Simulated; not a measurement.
# SnGe31 defect cell: relaxing cell and atoms and phonons

The task, for SnGe31 defect cell: 2 runs in a chain (relaxing cell and atoms and phonons).

Program: an electronic-structure code. Level of theory: DFT PBEsol, scalar-relativistic, plane waves, PAW. These are calculated values, not measurements.

## 1. The structure to begin with

Symmetry: I-43m, No. 217, cubic system. Conventional cell: a = 11.380 Å, b = 11.380 Å, c = 11.380 Å, α = 90.00°, β = 90.00°, γ = 90.00°. Sn (site symmetry -43m) is surrounded by 4 Ge at 2.46 Å. Ge (site symmetry 3m) is surrounded by 3 Ge at 2.46 Å and 1 Sn at 2.46 Å. Ge (site symmetry m) has 4 Ge at 2.46 Å as nearest neighbours. Around Ge (site symmetry -42m) lie 4 Ge at 2.46 Å.

Coordinates:

```cif
data_structure
_symmetry_space_group_name_H-M 'P 1'
_symmetry_Int_Tables_number 1
_cell_length_a 9.8554
_cell_length_b 9.8554
_cell_length_c 9.8554
_cell_angle_alpha 109.471
_cell_angle_beta 109.471
_cell_angle_gamma 109.471
_cell_volume 736.88
loop_
_atom_site_label
_atom_site_type_symbol
_atom_site_fract_x
_atom_site_fract_y
_atom_site_fract_z
_atom_site_occupancy
Sn1 Sn 0.00000 0.00000 0.00000 1
Ge1 Ge 0.00000 0.00000 0.75000 1
Ge2 Ge 0.00000 0.25000 0.50000 1
Ge3 Ge 0.00000 0.25000 0.75000 1
Ge4 Ge 0.00000 0.50000 0.25000 1
Ge5 Ge 0.00000 0.50000 0.50000 1
Ge6 Ge 0.00000 0.75000 0.00000 1
Ge7 Ge 0.00000 0.75000 0.25000 1
Ge8 Ge 0.25000 0.00000 0.50000 1
Ge9 Ge 0.25000 0.00000 0.75000 1
Ge10 Ge 0.25000 0.25000 0.25000 1
Ge11 Ge 0.25000 0.25000 0.50000 1
Ge12 Ge 0.25000 0.50000 0.00000 1
Ge13 Ge 0.25000 0.50000 0.25000 1
Ge14 Ge 0.25000 0.75000 0.00000 1
Ge15 Ge 0.25000 0.75000 0.75000 1
Ge16 Ge 0.50000 0.00000 0.25000 1
Ge17 Ge 0.50000 0.00000 0.50000 1
Ge18 Ge 0.50000 0.25000 0.00000 1
Ge19 Ge 0.50000 0.25000 0.25000 1
Ge20 Ge 0.50000 0.50000 0.00000 1
Ge21 Ge 0.50000 0.50000 0.75000 1
Ge22 Ge 0.50000 0.75000 0.50000 1
Ge23 Ge 0.50000 0.75000 0.75000 1
Ge24 Ge 0.75000 0.00000 0.00000 1
Ge25 Ge 0.75000 0.00000 0.25000 1
Ge26 Ge 0.75000 0.25000 0.00000 1
Ge27 Ge 0.75000 0.25000 0.75000 1
Ge28 Ge 0.75000 0.50000 0.50000 1
Ge29 Ge 0.75000 0.50000 0.75000 1
Ge30 Ge 0.75000 0.75000 0.25000 1
Ge31 Ge 0.75000 0.75000 0.50000 1
```

## 2. Relaxing cell and atoms: SnGe31 defect cell, no spin

The input, input.yaml:

```yaml
crystal:
  lattice:
    - [-5.69, 5.69, 5.69]
    - [5.69, -5.69, 5.69]
    - [5.69, 5.69, -5.69]
  atoms:
    - { symbol: Sn, position: [0.0, 0.0, 0.0] }
    - { symbol: Ge, position: [0.0, 0.0, 0.75] }
    - { symbol: Ge, position: [0.0, 0.25, 0.5] }
    - { symbol: Ge, position: [0.0, 0.25, 0.75] }
    - { symbol: Ge, position: [0.0, 0.5, 0.25] }
    - { symbol: Ge, position: [0.0, 0.5, 0.5] }
    - { symbol: Ge, position: [0.0, 0.75, 0.0] }
    - { symbol: Ge, position: [0.0, 0.75, 0.25] }
    - { symbol: Ge, position: [0.25, 0.0, 0.5] }
    - { symbol: Ge, position: [0.25, 0.0, 0.75] }
    - { symbol: Ge, position: [0.25, 0.25, 0.25] }
    - { symbol: Ge, position: [0.25, 0.25, 0.5] }
    - { symbol: Ge, position: [0.25, 0.5, 0.0] }
    - { symbol: Ge, position: [0.25, 0.5, 0.25] }
    - { symbol: Ge, position: [0.25, 0.75, 0.0] }
    - { symbol: Ge, position: [0.25, 0.75, 0.75] }
    - { symbol: Ge, position: [0.5, 0.0, 0.25] }
    - { symbol: Ge, position: [0.5, 0.0, 0.5] }
    - { symbol: Ge, position: [0.5, 0.25, 0.0] }
    - { symbol: Ge, position: [0.5, 0.25, 0.25] }
    - { symbol: Ge, position: [0.5, 0.5, 0.0] }
    - { symbol: Ge, position: [0.5, 0.5, 0.75] }
    - { symbol: Ge, position: [0.5, 0.75, 0.5] }
    - { symbol: Ge, position: [0.5, 0.75, 0.75] }
    - { symbol: Ge, position: [0.75, 0.0, 0.0] }
    - { symbol: Ge, position: [0.75, 0.0, 0.25] }
    - { symbol: Ge, position: [0.75, 0.25, 0.0] }
    - { symbol: Ge, position: [0.75, 0.25, 0.75] }
    - { symbol: Ge, position: [0.75, 0.5, 0.5] }
    - { symbol: Ge, position: [0.75, 0.5, 0.75] }
    - { symbol: Ge, position: [0.75, 0.75, 0.25] }
    - { symbol: Ge, position: [0.75, 0.75, 0.5] }
scf:
  occupations: { method: gaussian, width: 0.03 }
output:
  forces: true
  stress: false
hamiltonian:
  xc: pbesol
kpoints:
  mp_grid: { grid: [4, 4, 4] }
relax:
  f_tol: 0.002
  cell: { stress_tol: 0.03 }
```

On the command line:

```sh
$ dft run input.yaml --threads 8 --pin off --max-ram 12288MiB --backend cpu --events-out ev --progress --plain --runs-dir out
```

The log of the run:

```text
Warning: RAYON_NUM_THREADS=8 ignored (pool sized by the plan → 8); use --threads N
Engine: dft, x86_64-unknown-linux-gnu
Pseudopotentials: kind: paw
Pseudopotential: Sn, paw, valence charge 14, recommended cutoff 420 eV (normal), Sn.paw
Pseudopotential: Ge, paw, valence charge 14, recommended cutoff 420 eV (normal), Ge.paw
Functional definition: PBEsol
  exchange = pbesol_x
  correlation = pbesol_c
Crystal: 32 atoms, lattice volume = 736.880 Å³
Basis set: ecut = 420 eV, 14363 PW (Γ), exchange–correlation on 144×144×144 points (8 copies of the dense FFT grid, shifted against one another)
Bands: 269, of which v1, the nominal top of the filled ones, is band 224 counted from 1 (223 counted from 0)
Symmetry: 24 space group operations
Space group: I-43m (ITA 217), of the structure as read, at distance tolerance 9.0e-5 Å
k-points: 8 of 64 (time reversal used)
Non-local potential: Sn, projectors of the file, l = 0: 2, l = 1: 2, l = 2: 2, l = 3: 2
Non-local potential: Ge, projectors of the file, l = 0: 2, l = 1: 2, l = 2: 3, l = 3: 1
PAW form: soft (Blöchl's): semilocal exchange-correlation on the pseudo side does not see the compensation charge
PAW frozen core: Sn, regenerated for the run's functional, and the local potential with it (the file was generated under x = pbe(κ = 0.804, μ = 0.2195149727645171), c = pbe(β = 0.06672455060314922))
PAW frozen core: Ge, regenerated for the run's functional, and the local potential with it (the file was generated under x = pbe(κ = 0.804, μ = 0.2195149727645171), c = pbe(β = 0.06672455060314922))
PAW one-centre angular grid: Sn, 590 points (default); XC on 64 Gauss nodes
PAW one-centre angular grid: Ge, 590 points (default); XC on 64 Gauss nodes
Initial density: superposition of atomic densities (neutral atoms: chi_scale 0, normalization atom), corrected by the library's trained network
Initial wavefunctions: pseudopotential atomic-orbital guess
Functional: x = pbesol(κ = 0.804, μ = 0.12345679012345678), c = pbesol(β = 0.046)
SCF iter   1: F=—  HF=-137807.571785 eV  |F-HF|=—  |Δ(HF+E_count)|=         —  Δρ=2.68e-3  dr2=6.54e-2  ethr=1.77e-3  ⟨swp⟩=6.0  Hψ=7557  notcnv=0  defer=20
preconditioner: auto → LDOS  [metal: Δε(μ)=0.026 eV  Ē_g=22.215 eV  σ=0.030 eV  W_gap=0.41  n_scr=200 (ndim 8)  ℏωp=29.0 eV  f_vac=0.077  D(μ)=2.69/eV (n_scr^D=12)  β→1.0]
SCF iter   2: F=—  HF=-137807.547756 eV  |F-HF|=—  |Δ(HF+E_count)|=   2.40e-2  Δρ=8.12e-4  dr2=1.56e-2  ethr=1.46e-5  ⟨swp⟩=2.0  Hψ=4211  notcnv=0  defer=307
preconditioner: auto → Kerker (q_TF=auto, 2.511 Å⁻¹)  [metal: Δε(μ)=0.032 eV  Ē_g=22.296 eV  σ=0.030 eV  W_gap=0.48  n_scr=200 (ndim 8)  ℏωp=29.0 eV  f_vac=0.059  D(μ)=2.47/eV (n_scr^D=0)  β→0.5]
SCF iter   3: F=—  HF=-137807.542064 eV  |F-HF|=—  |Δ(HF+E_count)|=   5.69e-3  Δρ=4.87e-4  dr2=2.72e-3  ethr=3.48e-6  ⟨swp⟩=2.0  Hψ=3638  notcnv=0  defer=307
SCF iter   4: F=—  HF=-137807.542263 eV  |F-HF|=—  |Δ(HF+E_count)|=   1.99e-4  Δρ=1.80e-4  dr2=1.32e-3  ethr=6.07e-7  ⟨swp⟩=2.0  Hψ=3601  notcnv=0  defer=307
SCF iter   5: F=—  HF=-137807.542171 eV  |F-HF|=—  |Δ(HF+E_count)|=   9.21e-5  Δρ=8.18e-5  dr2=2.95e-4  ethr=2.94e-7  ⟨swp⟩=2.0  Hψ=2144  notcnv=0  defer=307
SCF iter   6: F=—  HF=-137807.542142 eV  |F-HF|=—  |Δ(HF+E_count)|=   2.94e-5  Δρ=2.83e-5  dr2=1.89e-5  ethr=6.59e-8  ⟨swp⟩=3.0  Hψ=3641  notcnv=0  defer=307
SCF iter   7: F=—  HF=-137807.542352 eV  |F-HF|=—  |Δ(HF+E_count)|=   2.10e-4  Δρ=1.79e-5  dr2=3.87e-6  ethr=4.22e-9  ⟨swp⟩=2.0  Hψ=3638  notcnv=0  defer=307
SCF iter   8: F=—  HF=-137807.542352 eV  |F-HF|=—  |Δ(HF+E_count)|=   8.33e-8  Δρ=5.16e-6  dr2=5.33e-7  ethr=8.65e-10  ⟨swp⟩=2.0  Hψ=3641  notcnv=0  defer=307
SCF iter   9: F=-137807.542352 eV  HF=-137807.542352 eV  |F-HF|=1.48e-8  |Δ(HF+E_count)|=   1.55e-7  Δρ=1.99e-6  dr2=4.34e-8  ethr=2.23e-11  ⟨swp⟩=3.0  Hψ=6685  notcnv=0
SCF 1 converged in 9 iterations: F = -137807.542352 eV  dr2 = 4.34e-8
relax step   1: F+E_penalty+E_count = -137807.54235204 eV  Δ(F+E_penalty+E_count) = +0.000e0 eV  max|allowed force component| = 8.983e-1 eV/Å  Δτ_max = 0.0000 Å  P = +0.732 GPa  Ω = 736.880 Å³  (9 SCF iters, dr2 threshold 1.00e-7 eV, accepted)
Crystal: 32 atoms, lattice volume = 744.495 Å³
Basis set: ecut = 420 eV, 14627 PW (Γ), exchange–correlation on 144×144×144 points (8 copies of the dense FFT grid, shifted against one another)
Initial density: handed on by an earlier stage of this run
Initial wavefunctions: those handed on with the density
iter 1 solved again at ethr=2.40e-5 eV; its pass at ethr=3.10e-3 eV (dr2=1.07e-1 eV) is discarded
SCF iter   1: F=—  HF=-137807.904156 eV  |F-HF|=—  |Δ(HF+E_count)|=         —  Δρ=5.32e-3  dr2=1.03e-1  ethr=2.40e-5  ⟨swp⟩=3.9  Hψ=10056  notcnv=0
preconditioner: auto → LDOS  [insulator: Δε(μ)=0.079 eV  Ē_g=22.230 eV  σ=0.030 eV  W_gap=0.58  n_scr=200 (ndim 8)  ℏωp=28.8 eV  f_vac=0.063  D(μ)=3.15/eV (n_scr^D=12)  ε∞_Penn≈2.7  β→1.0]
SCF iter   2: F=—  HF=-137807.916105 eV  |F-HF|=—  |Δ(HF+E_count)|=   1.19e-2  Δρ=1.59e-3  dr2=7.41e-2  ethr=2.31e-5  ⟨swp⟩=4.6  Hψ=4819  notcnv=0
SCF iter   3: F=—  HF=-137807.900568 eV  |F-HF|=—  |Δ(HF+E_count)|=   1.55e-2  Δρ=7.48e-4  dr2=2.05e-2  ethr=1.65e-5  ⟨swp⟩=4.5  Hψ=4754  notcnv=0
SCF iter   4: F=—  HF=-137807.896388 eV  |F-HF|=—  |Δ(HF+E_count)|=   4.18e-3  Δρ=2.44e-4  dr2=1.37e-3  ethr=4.59e-6  ⟨swp⟩=2.0  Hψ=2473  notcnv=0
SCF iter   5: F=—  HF=-137807.896235 eV  |F-HF|=—  |Δ(HF+E_count)|=   1.52e-4  Δρ=4.57e-5  dr2=4.00e-5  ethr=3.05e-7  ⟨swp⟩=2.0  Hψ=2521  notcnv=0
SCF iter   6: F=-137807.896228 eV  HF=-137807.896230 eV  |F-HF|=1.41e-6  |Δ(HF+E_count)|=   5.89e-6  Δρ=1.03e-5  dr2=1.03e-6  ethr=7.14e-10  ⟨swp⟩=3.0  Hψ=8380  notcnv=0
SCF 2 converged in 6 iterations: F = -137807.896228 eV  dr2 = 1.03e-6
relax step   2: F+E_penalty+E_count = -137807.89622816 eV  Δ(F+E_penalty+E_count) = -3.539e-1 eV  max|allowed force component| = 1.984e-1 eV/Å  Δτ_max = 0.1663 Å  P = -0.193 GPa  Ω = 744.495 Å³  energy of the carried Pulay correction = -1.150e-3 eV  (6 SCF iters, dr2 threshold 3.20e-6 eV, accepted)
Crystal: 32 atoms, lattice volume = 742.992 Å³
Basis set: ecut = 420 eV, 14579 PW (Γ), exchange–correlation on 144×144×144 points (8 copies of the dense FFT grid, shifted against one another)
iter 1 solved again at ethr=7.40e-7 eV; its pass at ethr=3.10e-3 eV (dr2=3.31e-3 eV) is discarded
SCF iter   1: F=—  HF=-137807.931288 eV  |F-HF|=—  |Δ(HF+E_count)|=         —  Δρ=1.04e-3  dr2=3.41e-3  ethr=7.40e-7  ⟨swp⟩=3.6  Hψ=9352  notcnv=0
preconditioner: auto → LDOS  [insulator: Δε(μ)=0.088 eV  Ē_g=22.234 eV  σ=0.030 eV  W_gap=0.65  n_scr=200 (ndim 8)  ℏωp=28.8 eV  f_vac=0.059  D(μ)=3.22/eV (n_scr^D=12)  ε∞_Penn≈2.7  β→1.0]
SCF iter   2: F=—  HF=-137807.931337 eV  |F-HF|=—  |Δ(HF+E_count)|=   4.89e-5  Δρ=2.26e-4  dr2=1.30e-3  ethr=7.40e-7  ⟨swp⟩=2.0  Hψ=3049  notcnv=0
SCF iter   3: F=—  HF=-137807.931400 eV  |F-HF|=—  |Δ(HF+E_count)|=   6.27e-5  Δρ=1.40e-4  dr2=7.91e-4  ethr=2.90e-7  ⟨swp⟩=2.9  Hψ=3976  notcnv=0
SCF iter   4: F=—  HF=-137807.931247 eV  |F-HF|=—  |Δ(HF+E_count)|=   1.53e-4  Δρ=6.23e-5  dr2=1.11e-4  ethr=1.77e-7  ⟨swp⟩=2.0  Hψ=2418  notcnv=0
SCF iter   5: F=—  HF=-137807.931218 eV  |F-HF|=—  |Δ(HF+E_count)|=   2.94e-5  Δρ=1.35e-5  dr2=5.60e-6  ethr=2.47e-8  ⟨swp⟩=2.0  Hψ=2522  notcnv=0
SCF iter   6: F=-137807.931216 eV  HF=-137807.931216 eV  |F-HF|=7.72e-8  |Δ(HF+E_count)|=   1.25e-6  Δρ=1.95e-6  dr2=7.69e-8  ethr=5.49e-10  ⟨swp⟩=4.0  Hψ=6222  notcnv=0
SCF 3 converged in 6 iterations: F = -137807.931216 eV  dr2 = 7.69e-8
relax step   3: F+E_penalty+E_count = -137807.93121641 eV  Δ(F+E_penalty+E_count) = -3.499e-2 eV  max|allowed force component| = 3.612e-2 eV/Å  Δτ_max = 0.0308 Å  P = -0.049 GPa  Ω = 742.992 Å³  energy of the carried Pulay correction = -9.241e-4 eV  (6 SCF iters, dr2 threshold 2.46e-6 eV, accepted)
[... 10 lines left out ...]
relax step   4: F+E_penalty+E_count = -137807.93247150 eV  Δ(F+E_penalty+E_count) = -1.255e-3 eV  max|allowed force component| = 1.602e-3 eV/Å  Δτ_max = 0.0067 Å  P = +0.000 GPa  Ω = 742.491 Å³  energy of the carried Pulay correction = -8.485e-4 eV  (6 SCF iters, dr2 threshold 8.16e-8 eV, accepted)
Initial wavefunctions: pseudopotential atomic-orbital guess (no wavefunctions were taken with the density)
iter 1 solved again at ethr=2.75e-7 eV; its pass at ethr=3.10e-3 eV (dr2=1.23e-3 eV) is discarded
SCF iter   1: F=—  HF=-137807.909266 eV  |F-HF|=—  |Δ(HF+E_count)|=         —  Δρ=5.72e-4  dr2=6.06e-5  ethr=2.75e-7  ⟨swp⟩=3.0  Hψ=12389  notcnv=0
preconditioner: auto → LDOS  [insulator: Δε(μ)=0.090 eV  Ē_g=22.238 eV  σ=0.030 eV  W_gap=0.64  n_scr=200 (ndim 8)  ℏωp=28.8 eV  f_vac=0.059  D(μ)=3.21/eV (n_scr^D=12)  ε∞_Penn≈2.7  β→1.0]
SCF iter   2: F=—  HF=-137807.933149 eV  |F-HF|=—  |Δ(HF+E_count)|=   2.39e-2  Δρ=2.74e-5  dr2=1.25e-5  ethr=1.35e-8  ⟨swp⟩=3.0  Hψ=2701  notcnv=0
SCF iter   3: F=—  HF=-137807.933375 eV  |F-HF|=—  |Δ(HF+E_count)|=   2.25e-4  Δρ=1.12e-5  dr2=7.19e-7  ethr=2.80e-9  ⟨swp⟩=2.0  Hψ=2708  notcnv=0
SCF iter   4: F=—  HF=-137807.933380 eV  |F-HF|=—  |Δ(HF+E_count)|=   5.07e-6  Δρ=5.67e-6  dr2=5.99e-7  ethr=1.61e-10  ⟨swp⟩=2.0  Hψ=3948  notcnv=0
SCF iter   5: F=—  HF=-137807.933379 eV  |F-HF|=—  |Δ(HF+E_count)|=   2.43e-7  Δρ=7.79e-7  dr2=5.43e-9  ethr=1.34e-10  ⟨swp⟩=2.0  Hψ=3947  notcnv=0
SCF iter   6: F=—  HF=-137807.933379 eV  |F-HF|=—  |Δ(HF+E_count)|=   4.37e-9  Δρ=2.88e-7  dr2=1.28e-9  ethr=1.21e-12  ⟨swp⟩=2.0  Hψ=3943  notcnv=0
SCF iter   7: F=-137807.933379 eV  HF=-137807.933379 eV  |F-HF|=2.91e-11  |Δ(HF+E_count)|=  4.66e-10  Δρ=6.19e-8  dr2=3.35e-11  ethr=1.00e-12  ⟨swp⟩=3.0  Hψ=7808  notcnv=0
SCF 5 converged in 7 iterations: F = -137807.933379 eV  dr2 = 3.35e-11
relax step   5: F+E_penalty+E_count = -137807.93337944 eV  Δ(F+E_penalty+E_count) = -9.079e-4 eV  max|allowed force component| = 1.600e-3 eV/Å  Δτ_max = 0.0000 Å  P = -0.000 GPa  Ω = 742.491 Å³  stress off target by 2.00e-4 GPa  SCF on the basis re-selected at this cell (its energy is not comparable with the rows above)  (7 SCF iters)
basis re-selected at this cell: Δ(F+E_penalty+E_count) = -9.079e-4 eV, ΔP = -0.000 GPa vs the last step (what re-selecting the basis moved, of the pressure what is left beyond the Pulay correction that the steps carried, after the strain that the cell walked since its last selection, with what the two solves' SCF thresholds leave and, on support functions, any second-order correction that the steps lacked; it is no measure of the basis error at this ecutwfc). This SCF's stress stands 2.00e-4 GPa from its target on what of the cell is left free (relax.cell.stress_tol is 3.00e-2 GPa) and its largest allowed force component is 1.60e-3 eV/Å (relax.f_tol is 2.00e-3 eV/Å): within both
SCF converged after 7 iterations
Free energy (F): -137807.933379 eV
Harris-Foulkes:  -137807.933379 eV  (|F-HF|=2.91e-11)
Internal energy: -137807.931932 eV  (E = F + TS)
E sigma→0 (E₀):  -137807.932656 eV
Entropy (-TS):   -0.001447 eV (-0.045 meV/atom)
Fermi energy:    8.290253 eV
--- Per-component energies (eV) ---
  E_band       = -4863.496268
  E_kinetic    = 3643.306518
  E_local      = -78145.223668  (includes V_loc(G=0)·N_el)
  E_nonlocal   = 12991.766641
  E_hartree    = 34407.187264
  E_xc         = -2701.611785
  E_vxc        = -2101.579622  (∫ρ·V_xc dr)
  E_paw        = -65417.483042  (= ΣΔE_a)
  E_vpaw       = -10066.150624  (= ΣTr[D̂ρ^β])
  E_aug_tail   = 0.008371  (compensation charges beyond the density's cutoff)
  E_ewald      = -42614.623095
  E_core_change = 28.740863  (= ΣΔE_core)
  E_smearing   = -0.001447  (= −TS)
  E_closure    = -0.000000  (closes the sum)
  Σ components = -137807.933379   (vs F -137807.933379, Δ=0.00e0)
--- Forces (eV/Å), atoms counted from 1 ---
  atom   1  Sn    -0.00000000     0.00000000     0.00000000
  atom   2  Ge     0.00159973     0.00159973    -0.00159973
  atom   3  Ge     0.00025377    -0.00016422     0.00016422
  atom   4  Ge     0.00011275     0.00009790    -0.00009790
  atom   5  Ge     0.00025377     0.00016422    -0.00016422
  atom   6  Ge    -0.00000000    -0.00000000     0.00000000
  atom   7  Ge     0.00159973    -0.00159973     0.00159973
  atom   8  Ge     0.00011275    -0.00009790     0.00009790
  atom   9  Ge    -0.00016422     0.00025377     0.00016422
  atom  10  Ge     0.00009790     0.00011275    -0.00009790
  atom  11  Ge    -0.00159973    -0.00159973    -0.00159973
  atom  12  Ge    -0.00009790    -0.00009790    -0.00011275
  atom  13  Ge    -0.00016422     0.00016422     0.00025377
  atom  14  Ge    -0.00009790    -0.00011275    -0.00009790
  atom  15  Ge     0.00009790    -0.00009790     0.00011275
  atom  16  Ge    -0.00025377    -0.00016422    -0.00016422
  atom  17  Ge     0.00016422     0.00025377    -0.00016422
  atom  18  Ge    -0.00000000     0.00000000    -0.00000000
  atom  19  Ge     0.00016422    -0.00016422     0.00025377
  atom  20  Ge    -0.00011275    -0.00009790    -0.00009790
  atom  21  Ge    -0.00000000    -0.00000000     0.00000000
  atom  22  Ge     0.00016422     0.00016422    -0.00025377
  atom  23  Ge     0.00016422    -0.00025377     0.00016422
  atom  24  Ge    -0.00011275     0.00009790     0.00009790
  atom  25  Ge    -0.00159973     0.00159973     0.00159973
  atom  26  Ge    -0.00009790     0.00011275     0.00009790
  atom  27  Ge    -0.00009790     0.00009790     0.00011275
  atom  28  Ge    -0.00016422    -0.00025377    -0.00016422
  atom  29  Ge    -0.00025377     0.00016422     0.00016422
  atom  30  Ge     0.00009790    -0.00011275     0.00009790
  atom  31  Ge    -0.00016422    -0.00016422    -0.00025377
  atom  32  Ge     0.00009790     0.00009790    -0.00011275
  max |Σ_I F_I| component: 1.25e-17 eV/Å
--- Stress (GPa, compression-positive) ---
       -0.000200      -0.000000       0.000000
       -0.000000      -0.000200      -0.000000
       -0.000000      -0.000000      -0.000200
  P = ⅓ Tr σ = -0.0002 GPa (-0.002 kbar)
--- Relaxed structure (4 steps of the walk, 4 accepted, 1 SCFs on fresh bases) ---
  F+E_penalty+E_count = -137807.93337944 eV   max|allowed force component| = 1.600e-3 eV/Å   (the final SCF, on the basis selected at the relaxed cell)
  cell:  # Å, volume = 742.4908 Å³
    - [-5.704405258682307, 5.704405258682307, 5.704405258682307]
    - [5.704405258682307, -5.704405258682307, 5.704405258682307]
    - [5.704405258682307, 5.704405258682307, -5.704405258682307]
  atoms:
    - { symbol: Sn, position: [-4.06099451688881e-19, -5.192356625699471e-19, -2.346087741428433e-19] }
    - { symbol: Ge, position: [0.0, 0.0, 0.7369264611085111] }
    - { symbol: Ge, position: [0.0, 0.251090825691832, 0.49884769976492066] }
    - { symbol: Ge, position: [0.0, 0.2516517481488243, 0.7477548476009434] }
    - { symbol: Ge, position: [0.0, 0.49884769976492066, 0.251090825691832] }
    - { symbol: Ge, position: [-4.0609945168888055e-19, 0.5, 0.5] }
    - { symbol: Ge, position: [0.0, 0.7369264611085111, 0.0] }
    - { symbol: Ge, position: [0.0, 0.7477548476009434, 0.2516517481488243] }
    - { symbol: Ge, position: [0.251090825691832, 0.0, 0.49884769976492066] }
    - { symbol: Ge, position: [0.2516517481488243, 0.0, 0.7477548476009434] }
    - { symbol: Ge, position: [0.26307353889148877, 0.26307353889148877, 0.26307353889148877] }
    - { symbol: Ge, position: [0.2522451523990566, 0.2522451523990566, 0.5038969005478808] }
    - { symbol: Ge, position: [0.251090825691832, 0.49884769976492066, 0.0] }
    - { symbol: Ge, position: [0.2522451523990566, 0.5038969005478808, 0.2522451523990566] }
    - { symbol: Ge, position: [0.2516517481488243, 0.7477548476009434, 0.0] }
    - { symbol: Ge, position: [0.24775687407308872, 0.7489091743081678, 0.7489091743081678] }
    - { symbol: Ge, position: [0.49884769976492066, 0.0, 0.251090825691832] }
    - { symbol: Ge, position: [0.5, -5.192356625699476e-19, 0.5] }
    - { symbol: Ge, position: [0.49884769976492066, 0.251090825691832, 0.0] }
    - { symbol: Ge, position: [0.5038969005478808, 0.2522451523990566, 0.2522451523990566] }
    - { symbol: Ge, position: [0.5, 0.5, -2.346087741428437e-19] }
    - { symbol: Ge, position: [0.5011523002350793, 0.5011523002350793, 0.7522431259269113] }
    - { symbol: Ge, position: [0.5011523002350793, 0.7522431259269113, 0.5011523002350793] }
    - { symbol: Ge, position: [0.49610309945211906, 0.7483482518511757, 0.7483482518511757] }
    - { symbol: Ge, position: [0.7369264611085111, 0.0, 0.0] }
    - { symbol: Ge, position: [0.7477548476009434, 0.0, 0.2516517481488243] }
    - { symbol: Ge, position: [0.7477548476009434, 0.2516517481488243, 0.0] }
    - { symbol: Ge, position: [0.7489091743081678, 0.24775687407308872, 0.7489091743081678] }
    - { symbol: Ge, position: [0.7522431259269113, 0.5011523002350793, 0.5011523002350793] }
    - { symbol: Ge, position: [0.7483482518511757, 0.49610309945211906, 0.7483482518511757] }
    - { symbol: Ge, position: [0.7489091743081678, 0.7489091743081678, 0.2477568740730887] }
    - { symbol: Ge, position: [0.7483482518511757, 0.7483482518511757, 0.49610309945211906] }
```

It took 2.2 min on 8 threads of Intel Xeon Platinum 8259CL at 2.50GHz (Skylake/Cascade Lake), shared host; peak memory 5.8 GiB.

Step by step:

| step | energy from step 1 (eV/cell) | largest force component (eV/Å) | pressure (GPa) | volume (Å³) |
| --- | --- | --- | --- | --- |
| 1 | 0.0000 | 0.8983 | 0.73 | 736.88 |
| 2 | -0.3539 | 0.1984 | -0.19 | 744.50 |
| 3 | -0.3889 | 0.0361 | -0.05 | 742.99 |
| 4 | -0.3901 | 0.0016 | 0.00 | 742.49 |
| 5 | -0.3910 | 0.0016 | 0.00 | 742.49 |

Step 1 is the start. Step 5 repeats the geometry before it on a plane-wave basis chosen anew for that cell, so its energy need not be comparable with the rows above.

|  | before | after | change |
| --- | --- | --- | --- |
| a (Å) | 9.855 | 9.880 | +0.3 % |
| b (Å) | 9.855 | 9.880 | +0.3 % |
| c (Å) | 9.855 | 9.880 | +0.3 % |
| volume (Å³/atom) | 23.03 | 23.20 | +0.8 % |
| shortest distance (Å) | 2.464 | 2.453 | -0.4 % |
| space group (0.01 Å) | I-43m | I-43m | same |

The run keeps the 24 symmetry operations of the start, so it could not have lowered the symmetry.

[end of part 1 of 2]
